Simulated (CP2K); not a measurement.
# [GePH4]− (SMILES [PH-][GeH3]): revTPSS-D4/ccGRB-T (core potential, ngrids 4)

Aim: the energy difference between two shapes of [GePH4]− at revTPSS-D4/ccGRB-T (core potential, ngrids 4), from 2 runs. 

The calculation is run with CP2K 2026.2.

**1. The molecule**

[GePH4]−: 6 atoms, total charge -1, spin state singlet. As SMILES, `[PH-][GeH3]`. Geometry: a GFN2-xTB relaxation, a rough one for these elements and not checked as a minimum.

Bond lengths: P1–Ge2 2.215 Å, P1–H3 1.366 Å, Ge2–H4 1.552 Å, Ge2–H5 1.534 Å, Ge2–H6 1.552 Å. Angles: P1–Ge2–H4 120.6°, P1–Ge2–H5 113.6°, P1–Ge2–H6 120.6°, Ge2–P1–H3 91.4°, H4–Ge2–H5 99.9°, H4–Ge2–H6 98.2°, H5–Ge2–H6 100.1°.

**2. The energy at revTPSS-D4/ccGRB-T (core potential, ngrids 4)**

Contents of molecule.xyz:

```xyz
6

P      1.194150    -1.357270     0.385280
Ge    -0.044370     0.392180    -0.172660
H      0.108190    -2.000860     0.907060
H     -1.215640     0.241830    -1.179700
H      0.748630     1.514330    -0.854520
H     -0.790970     1.209800     0.914530
```

Contents of mol.inp:

```
&GLOBAL
   PROJECT_NAME mol
   RUN_TYPE ENERGY
   PRINT_LEVEL MEDIUM
&END GLOBAL
&FORCE_EVAL
   METHOD QS
   &DFT
      BASIS_SET_FILE_NAME BASIS_ccGRB_UZH
      POTENTIAL_FILE_NAME POTENTIAL_UZH
      CHARGE -1
      MULTIPLICITY 1
      &QS
         METHOD GAPW_XC
         EPS_DEFAULT 1.0E-10
      &END QS
      &MGRID
         CUTOFF 250
         REL_CUTOFF 40
         NGRIDS 4
      &END MGRID
      &POISSON
         PERIODIC NONE
         POISSON_SOLVER MULTIPOLE
      &END POISSON
      &SCF
         SCF_GUESS ATOMIC
         EPS_SCF 5.0E-07
         MAX_SCF 100
         ADDED_MOS 10
         &DIAGONALIZATION
            ALGORITHM STANDARD
         &END DIAGONALIZATION
         &MIXING
            METHOD PULAY_MIXING
            ALPHA 0.2
            NBUFFER 4
         &END MIXING
      &END SCF
      &XC
         &XC_FUNCTIONAL
            &MGGA_X_REVTPSS
            &END MGGA_X_REVTPSS
            &MGGA_C_REVTPSS
            &END MGGA_C_REVTPSS
         &END XC_FUNCTIONAL
         &VDW_POTENTIAL
            POTENTIAL_TYPE PAIR_POTENTIAL
            &PAIR_POTENTIAL
               TYPE DFTD4
               REFERENCE_FUNCTIONAL revTPSS
            &END PAIR_POTENTIAL
         &END VDW_POTENTIAL
      &END XC
      &PRINT
         &MOMENTS
            PERIODIC F
            REFERENCE COM
            MAX_MOMENT 1
         &END MOMENTS
         &MO ON
            ENERGIES T
            OCCUPATION_NUMBERS T
            NDIGITS 6
            &EACH
               QS_SCF 0
            &END EACH
            ADD_LAST NUMERIC
         &END MO
         &HIRSHFELD OFF
         &END HIRSHFELD
      &END PRINT
   &END DFT
   &SUBSYS
      &CELL
         ABC [angstrom] 12.4 13.5 12.1
         PERIODIC NONE
      &END CELL
      &TOPOLOGY
         COORD_FILE_NAME molecule.xyz
         COORD_FILE_FORMAT XYZ
         &CENTER_COORDINATES
         &END CENTER_COORDINATES
      &END TOPOLOGY
      &KIND P
         BASIS_SET ccGRB-T-q5
         POTENTIAL GTH-SCAN-q5
      &END KIND
      &KIND Ge
         BASIS_SET ccGRB-T-q4
         POTENTIAL GTH-SCAN-q4
      &END KIND
      &KIND H
         BASIS_SET ccGRB-T-q1
         POTENTIAL GTH-SCAN-q1
      &END KIND
   &END SUBSYS
&END FORCE_EVAL
```

Started as:

```console
$ OMP_NUM_THREADS=1 cp2k.psmp -i mol.inp > mol.out 2>&1
```

Output:

```text
CP2K| version string:                                       CP2K version 2026.2
[...]
 GLOBAL| Method name                                                        CP2K
[...]
 GLOBAL| Run type                                                         ENERGY
[...]
 DFT| Spin restricted Kohn-Sham (RKS) calculation                            RKS
 DFT| Multiplicity                                                             1
[...]
 DFT| Charge                                                                  -1
[...]
 FUNCTIONAL| MGGA_X_REVTPSS:
[...]
 FUNCTIONAL| MGGA_C_REVTPSS:
[...]
 QS| Method:                                                             GAPW_XC
[...]
 QS| Density cutoff [a.u.]:                                                125.0
[...]
 QS| Relative density cutoff [a.u.]:                                        20.0
[...]
                             - Atoms:                                          6
[...]
                             - Spherical basis functions:                    114
[...]
 Number of electrons:                                                         14
[...]
     1 NoMix/Diag. 0.20E+00    1.9     0.77179315       -12.7709978253 -1.28E+01
[...]
    40 Pulay/Diag. 0.20E+00    2.3     0.00000039       -12.8999970294  5.98E-07
  *** SCF run converged in    40 steps ***
[...]
  Overlap energy of the core charge distribution:               0.00000097925550
  Self energy of the core charge distribution:                -30.54178323584195
  Core Hamiltonian energy:                                      7.54015227498130
  Hartree energy:                                              14.54153574388394
  Exchange-correlation energy:                                 -4.41002504706589
  Dispersion energy:                                           -0.00524888833467
[...]
                     Mulliken Population Analysis
 #  Atom  Element  Kind  Atomic population                           Net charge
       1     P        1          5.961211                             -0.961211
       2     Ge       2          4.069690                             -0.069690
       3     H        3          0.898443                              0.101557
       4     H        3          1.030926                             -0.030926
       5     H        3          1.007395                             -0.007395
       6     H        3          1.032336                             -0.032336
 # Total charge                             14.000000                 -1.000000
[...]
  Dipole moment [Debye]
    X= -0.2114878E+01 Y=  0.2412704E+01 Z= -0.6849167E+00  Total=      3.2806950
 ENERGY| Total FORCE_EVAL ( QS ) energy [hartree]            -12.899997029446226
[...]
```

Wall time 96 s (1 thread of Arm Neoverse V1, shared host); peak memory 1.2 GiB.

**3. The distorted shape at the same level**

Contents of molecule.xyz:

```xyz
6

P      1.179282    -1.354373     0.378068
Ge    -0.067627     0.400688    -0.193246
H      0.141049    -2.023804     0.929404
H     -1.224792     0.235577    -1.158080
H      0.763362     1.471536    -0.848264
H     -0.777145     1.195682     0.897493
```

mol.inp, as its differences from that of step 2:

```diff
@@ -6,3 +6,3 @@
 &FORCE_EVAL
-   METHOD QS
+   METHOD Quickstep
    &DFT
@@ -11,3 +11,2 @@
       CHARGE -1
-      MULTIPLICITY 1
       &QS
@@ -25,2 +24,3 @@
       &END POISSON
+      # SCF settings
       &SCF
@@ -39,2 +39,3 @@
       &END SCF
+      # exchange and correlation
       &XC
@@ -54,2 +55,3 @@
       &END XC
+      # extra output
       &PRINT
@@ -73,5 +75,7 @@
    &END DFT
+   # structure
    &SUBSYS
+      # box in angstrom
       &CELL
-         ABC [angstrom] 12.4 13.5 12.1
+         ABC 12.4 13.5 12.1
          PERIODIC NONE
```

Started as:

```console
$ OMP_NUM_THREADS=1 cp2k.psmp mol.inp > mol.out
```

Output:

```text
CP2K| version string:                                       CP2K version 2026.2
[...]
 GLOBAL| Method name                                                        CP2K
[...]
 GLOBAL| Run type                                                         ENERGY
[...]
 DFT| Spin restricted Kohn-Sham (RKS) calculation                            RKS
 DFT| Multiplicity                                                             1
[...]
 DFT| Charge                                                                  -1
[...]
 FUNCTIONAL| MGGA_X_REVTPSS:
[...]
 FUNCTIONAL| MGGA_C_REVTPSS:
[...]
 QS| Method:                                                             GAPW_XC
[...]
 QS| Density cutoff [a.u.]:                                                125.0
[...]
 QS| Relative density cutoff [a.u.]:                                        20.0
[...]
                             - Atoms:                                          6
[...]
                             - Spherical basis functions:                    114
[...]
 Number of electrons:                                                         14
[...]
     1 NoMix/Diag. 0.20E+00    2.0     0.77689203       -12.7739344517 -1.28E+01
[...]
    48 Pulay/Diag. 0.20E+00    2.3     0.00000047       -12.8991058191  1.35E-07
  *** SCF run converged in    48 steps ***
[...]
  Overlap energy of the core charge distribution:               0.00000167181422
  Self energy of the core charge distribution:                -30.54178323584195
  Core Hamiltonian energy:                                      7.58598957192286
  Hartree energy:                                              14.51477852919433
  Exchange-correlation energy:                                 -4.42773690275996
  Dispersion energy:                                           -0.00525183018970
[...]
                     Mulliken Population Analysis
 #  Atom  Element  Kind  Atomic population                           Net charge
       1     P        1          5.990994                             -0.990994
       2     Ge       2          4.110396                             -0.110396
       3     H        3          0.896069                              0.103931
       4     H        3          1.001840                             -0.001840
       5     H        3          0.986296                              0.013704
       6     H        3          1.014405                             -0.014405
 # Total charge                             14.000000                 -1.000000
[...]
  Dipole moment [Debye]
    X= -0.2382913E+01 Y=  0.2690651E+01 Z= -0.8307793E+00  Total=      3.6889122
 ENERGY| Total FORCE_EVAL ( QS ) energy [hartree]            -12.899105819050238
[...]
```

It took 1.9 min on 1 thread of Arm Neoverse V1, shared host; peak memory 1.2 GiB.

**4. Outcome**

Level: revTPSS-D4/ccGRB-T (core potential, ngrids 4).

| quantity | value |
| --- | --- |
| first shape: total energy | -12.90000 Eh |
| first shape: HOMO energy | 1.06 eV |
| first shape: LUMO energy | 5.17 eV |
| first shape: HOMO–LUMO gap (to an unbound level, set by the basis) | 4.11 eV |
| first shape: dispersion energy | -13.78 kJ/mol |
| distorted shape: total energy | -12.89911 Eh |
| distorted shape: HOMO energy | 1.16 eV |
| distorted shape: LUMO energy | 5.24 eV |
| distorted shape: HOMO–LUMO gap (to an unbound level, set by the basis) | 4.09 eV |
| distorted shape: dispersion energy | -13.79 kJ/mol |
| energy change with the atoms displaced | 0.024 eV |

In words: With the atoms displaced the energy rises by 0.02 eV (0.6 kcal/mol). The first shape isn't relaxed at this level, so the change isn't measured from a minimum. The HOMO (first shape) lies at positive energy, 1.06 eV, as semi-local functionals often give for anions; only total energies tell whether the electron is bound. The HOMO (distorted shape) lies at positive energy, 1.16 eV, as semi-local functionals often give for anions; only total energies tell whether the electron is bound.
